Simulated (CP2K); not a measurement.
**AM1 run of C2H6BNS2 (SMILES CC1SSB1N)**

What is the vertical electron affinity of C2H6BNS2 at AM1? 

Program for the calculation: CP2K 2026.2.

2 further runs of the same task are left out: 2 set aside as unsound or not needed.

## (1) The system as given

C2H6BNS2 has 12 atoms, charge 0, and is taken as a singlet. As SMILES, `CC1SSB1N`. The shape comes from a force field and isn't a relaxed structure.

Bond lengths: C1–C2 1.568 Å, C2–S3 1.781 Å, S3–S4 2.079 Å, C2–B5 1.635 Å, S4–B5 1.978 Å, B5–N6 1.510 Å, C1–H7 1.066 Å, C1–H8 1.089 Å, C1–H9 1.159 Å, C2–H10 1.114 Å, N6–H11 1.054 Å, N6–H12 1.050 Å. Some angles: C1–C2–S3 110.1°, C1–C2–B5 111.0°, S3–C2–B5 104.5°, C2–S3–S4 81.8°, S3–S4–B5 83.5°, C2–B5–S4 88.7°, C2–B5–N6 130.1°, S4–B5–N6 133.1°, C1–C2–H10 111.0°, S3–C2–H10 108.8°.

## (2) Energy and forces at AM1

molecule.xyz

```xyz
12

C      0.442200    -0.407300     1.479600
C      0.267200     0.622900     0.309900
S      1.794800     1.493500     0.028300
S      1.788800     0.338200    -1.700400
B     -0.035000    -0.140200    -1.103800
N     -1.338800    -0.351400    -1.836600
H      1.229300    -1.098100     1.278800
H     -0.526900    -0.887800     1.603400
H      0.631100     0.202600     2.447300
H     -0.529800     1.364100     0.546800
H     -2.090300     0.177800    -1.319900
H     -1.555700    -1.369500    -1.699500
```

calc.inp

```
&GLOBAL
 PROJECT_NAME calc
 RUN_TYPE ENERGY_FORCE
 PRINT_LEVEL MEDIUM
&END GLOBAL

&FORCE_EVAL
 METHOD Quickstep
 &DFT
  CHARGE 0
  MULTIPLICITY 1
  &QS
   METHOD AM1
   EPS_DEFAULT 1.0E-10
   &SE
    &COULOMB
     CUTOFF [angstrom] 50
     RC_RANGE [angstrom] 0
    &END COULOMB
    &EXCHANGE
     CUTOFF [angstrom] 50
     RC_RANGE [angstrom] 0
    &END EXCHANGE
   &END SE
  &END QS
  &POISSON
   PERIODIC NONE
   POISSON_SOLVER ANALYTIC
  &END POISSON
  &SCF
   SCF_GUESS ATOMIC
   EPS_SCF 1.0E-06
   MAX_SCF 100
   ADDED_MOS 8
   &DIAGONALIZATION
    ALGORITHM STANDARD
   &END DIAGONALIZATION
   &MIXING
    METHOD DIRECT_P_MIXING
    ALPHA 0.4
   &END MIXING
  &END SCF
  &PRINT
   &MOMENTS
    PERIODIC F
    REFERENCE COM
    MAX_MOMENT 1
   &END MOMENTS
   &MO ON
    ENERGIES T
    OCCUPATION_NUMBERS T
    NDIGITS 6
    &EACH
     QS_SCF 0
    &END EACH
    ADD_LAST NUMERIC
   &END MO
   &HIRSHFELD OFF
   &END HIRSHFELD
  &END PRINT
 &END DFT
 &SUBSYS
  &CELL
   ABC [angstrom] 13.9 12.9 14.3
   PERIODIC NONE
  &END CELL
  &TOPOLOGY
   COORD_FILE_NAME molecule.xyz
   COORD_FILE_FORMAT XYZ
   &CENTER_COORDINATES
   &END CENTER_COORDINATES
  &END TOPOLOGY
 &END SUBSYS
 &PRINT
  &FORCES ON
  &END FORCES
 &END PRINT
&END FORCE_EVAL
```

Command:

```sh
$ OMP_NUM_THREADS=1 cp2k.psmp -i calc.inp -o calc.out
```

The log of the run:

```text
CP2K| version string:                                       CP2K version 2026.2
[...]
 GLOBAL| Method name                                                        CP2K
[...]
 GLOBAL| Run type                                                   ENERGY_FORCE
[...]
                             - Atoms:                                         12
[...]
                             - Spherical basis functions:                     30
[...]
 Number of electrons:                                                         34
[...]
     1 P_Mix/Diag. 0.40E+00    0.0     0.82409820       -29.0871688236 -2.91E+01
[...]
    18 DIIS/Diag.  0.18E-06    0.0     0.00000054       -36.8909801474 -2.43E-11
  *** SCF run converged in    18 steps ***
  Core-core repulsion energy [eV]:                           2628.81065987224429
  Core Hamiltonian energy [eV]:                             -1582.47533541928783
  Two-electron integral energy [eV]:                        -4100.37989217916675
  Electronic energy [eV]:                                   -3632.66528150887143
  Total energy [eV]:                                        -1003.85462163662692
  Atomic reference energy [eV]:                              1004.52006910970920
  Heat of formation [kcal/mol]:                                15.34558449845566
[...]
 SE_DIPOLE| Moment [Debye]          3.81742727       2.02022466      -2.59254324
 SE_DIPOLE| Derivative [a.u.]       0.00000000       0.00000000       0.00000000
 ENERGY| Total FORCE_EVAL ( QS ) energy [hartree]            -36.890980147442427
 FORCES| Atomic forces [hartree/bohr]
 FORCES|   Atom     x               y               z               |f|
 FORCES|      1 -2.22760480E-02  7.24683034E-02 -7.08728816E-03   7.61453016E-02
 FORCES|      2 -8.93365603E-03 -4.31421114E-02  1.22660238E-02   4.57330004E-02
 FORCES|      3 -9.72581045E-03 -6.24199262E-04  7.74662099E-03   1.24495442E-02
 FORCES|      4 -4.85694165E-02 -3.70891067E-02 -1.81116987E-02   6.37387142E-02
 FORCES|      5  2.24764906E-04  6.38473260E-02 -1.55306233E-02   6.57094500E-02
 FORCES|      6  4.14942236E-02 -1.90785262E-02  6.99365320E-02   8.35277155E-02
 FORCES|      7  2.28231519E-02 -1.88081895E-02 -4.01423059E-03   2.98455742E-02
 FORCES|      8 -1.43185663E-02 -1.40823595E-02  4.00256768E-03   2.04781527E-02
 FORCES|      9  1.07073716E-03 -1.42919883E-02 -1.96302493E-02   2.43054334E-02
 FORCES|     10 -1.57716653E-03 -5.61638304E-03 -1.26077557E-03   5.96831364E-03
 FORCES|     11  3.17742987E-02 -1.73205025E-02 -1.62851454E-02   3.96838988E-02
 FORCES|     12  8.01348753E-03  3.37377368E-02 -1.20317334E-02   3.67044068E-02
 FORCES| Sum     5.13478149E-16 -9.43689571E-16 -7.63278329E-17
[...]
```

Run time: 0.22 s. Hardware: 1 thread of Arm Neoverse V2, shared host.

## (3) The doublet anion

molecule.xyz is that of step 2.

job.inp

```
&GLOBAL
  PROJECT job
  RUN_TYPE ENERGY_FORCE
  PRINT_LEVEL MEDIUM
&END GLOBAL
&FORCE_EVAL
  METHOD Quickstep
  &DFT
    CHARGE -1
    MULTIPLICITY 2
    SPIN_POLARIZED T
    &QS
      METHOD AM1
      EPS_DEFAULT 1.0E-10
      &SE
        &COULOMB
          CUTOFF [angstrom] 50
          RC_RANGE [angstrom] 0
        &END COULOMB
        &EXCHANGE
          CUTOFF [angstrom] 50
          RC_RANGE [angstrom] 0
        &END EXCHANGE
      &END SE
    &END QS
    &POISSON
      PERIODIC NONE
      POISSON_SOLVER ANALYTIC
    &END POISSON
    &SCF
      SCF_GUESS ATOMIC
      EPS_SCF 1.0E-06
      MAX_SCF 80
      &DIAGONALIZATION
        ALGORITHM STANDARD
      &END DIAGONALIZATION
      &MIXING
        METHOD DIRECT_P_MIXING
        ALPHA 0.4
      &END MIXING
    &END SCF
    &PRINT
      &MOMENTS
        PERIODIC F
        REFERENCE COM
        MAX_MOMENT 1
      &END MOMENTS
      &MO ON
        ENERGIES T
        OCCUPATION_NUMBERS T
        NDIGITS 6
        &EACH
          QS_SCF 0
        &END EACH
        ADD_LAST NUMERIC
      &END MO
      &HIRSHFELD OFF
      &END HIRSHFELD
    &END PRINT
  &END DFT
  &SUBSYS
    &CELL
      ABC 13.9 12.9 14.3
      PERIODIC NONE
    &END CELL
    &TOPOLOGY
      COORD_FILE_NAME molecule.xyz
      COORD_FILE_FORMAT XYZ
      &CENTER_COORDINATES
      &END CENTER_COORDINATES
    &END TOPOLOGY
  &END SUBSYS
  &PRINT
    &FORCES ON
    &END FORCES
  &END PRINT
&END FORCE_EVAL
```

Command:

```sh
$ OMP_NUM_THREADS=1 cp2k.psmp job.inp > job.out
```

The log of the run:

```text
CP2K| version string:                                       CP2K version 2026.2
[...]
 GLOBAL| Method name                                                        CP2K
[...]
 GLOBAL| Run type                                                   ENERGY_FORCE
[...]
                             - Atoms:                                         12
[...]
                             - Spherical basis functions:                     30
[...]
 Number of electrons:                                                         18
[...]
     1 P_Mix/Diag. 0.40E+00    0.0     0.42126020       -29.2905494820 -2.93E+01
[...]
    32 DIIS/Diag.  0.16E-06    0.0     0.00000042       -36.9610032150 -3.11E-12
  *** SCF run converged in    32 steps ***
  Core-core repulsion energy [eV]:                           2628.81065987224429
  Core Hamiltonian energy [eV]:                             -1616.98012480635248
  Two-electron integral energy [eV]:                        -4035.18116254383040
  Electronic energy [eV]:                                   -3634.57070607826790
  Total energy [eV]:                                        -1005.76004620602362
  Atomic reference energy [eV]:                              1004.52006910970920
  Heat of formation [kcal/mol]:                               -28.59455340555949
[...]
 SE_DIPOLE| Moment [Debye]          5.38850125       3.24599149      -2.94234914
 SE_DIPOLE| Derivative [a.u.]       0.00000000       0.00000000       0.00000000
 ENERGY| Total FORCE_EVAL ( QS ) energy [hartree]            -36.961003214973502
 FORCES| Atomic forces [hartree/bohr]
 FORCES|   Atom     x               y               z               |f|
 FORCES|      1 -2.21465668E-02  7.36095774E-02 -6.82863981E-03   7.71716958E-02
 FORCES|      2 -1.28374754E-02 -4.26613463E-02  8.36067712E-03   4.53287124E-02
 FORCES|      3 -1.02884167E-02 -4.71556862E-03  4.92084101E-03   1.23411014E-02
 FORCES|      4 -7.02622500E-02 -3.99795805E-02 -7.16875732E-03   8.11575117E-02
 FORCES|      5  4.24637242E-02  7.00503542E-02 -1.61252036E-02   8.34879763E-02
 FORCES|      6  2.54314422E-02 -1.83163337E-02  5.91091037E-02   6.69039048E-02
 FORCES|      7  2.23194361E-02 -1.78175862E-02 -4.34705187E-03   2.88880679E-02
 FORCES|      8 -1.47822355E-02 -1.51489310E-02  4.69908089E-03   2.16814657E-02
 FORCES|      9  1.23151914E-03 -1.47592233E-02 -1.97108877E-02   2.46550280E-02
 FORCES|     10 -1.22842176E-03 -6.18924602E-03 -5.39237034E-05   6.31020555E-03
 FORCES|     11  3.20118305E-02 -1.92731325E-02 -1.50879735E-02   4.02971199E-02
 FORCES|     12  8.08741418E-03  3.52010166E-02 -7.76726525E-03   3.69438526E-02
 FORCES| Sum     7.70217223E-16 -3.19189120E-16 -2.22044605E-16
[...]
```

It took 0.26 s on 1 thread of Arm Neoverse V2, shared host.

## (4) What came out

At AM1:

| quantity | value |
| --- | --- |
| singlet C2H6BNS2: total energy | -36.89098 Eh |
| singlet C2H6BNS2: dipole moment | 5.04 D |
| singlet C2H6BNS2: HOMO energy | -8.22 eV |
| singlet C2H6BNS2: LUMO energy | -1.40 eV |
| singlet C2H6BNS2: HOMO–LUMO gap | 6.82 eV |
| singlet C2H6BNS2: heat of formation at this unrelaxed shape | 15.3 kcal/mol |
| singlet C2H6BNS2: largest force on an atom | 4.295 eV/Å |
| doublet anion: total energy | -36.96100 Eh |
| doublet anion: HOMO energy (highest over α and β) | -1.82 eV |
| doublet anion: heat of formation at this unrelaxed shape | -28.6 kcal/mol |
| doublet anion: largest force on an atom | 4.293 eV/Å |
| vertical electron affinity (to the doublet anion) | 1.905 eV |

At fixed nuclei the extra electron is bound by 1.91 eV (184 kJ/mol). The largest force (singlet C2H6BNS2) is 4.30 eV/Å: the shape isn't a stationary point for this species at this level. A minimal valence basis can't be trusted even for the sign of an electron affinity.
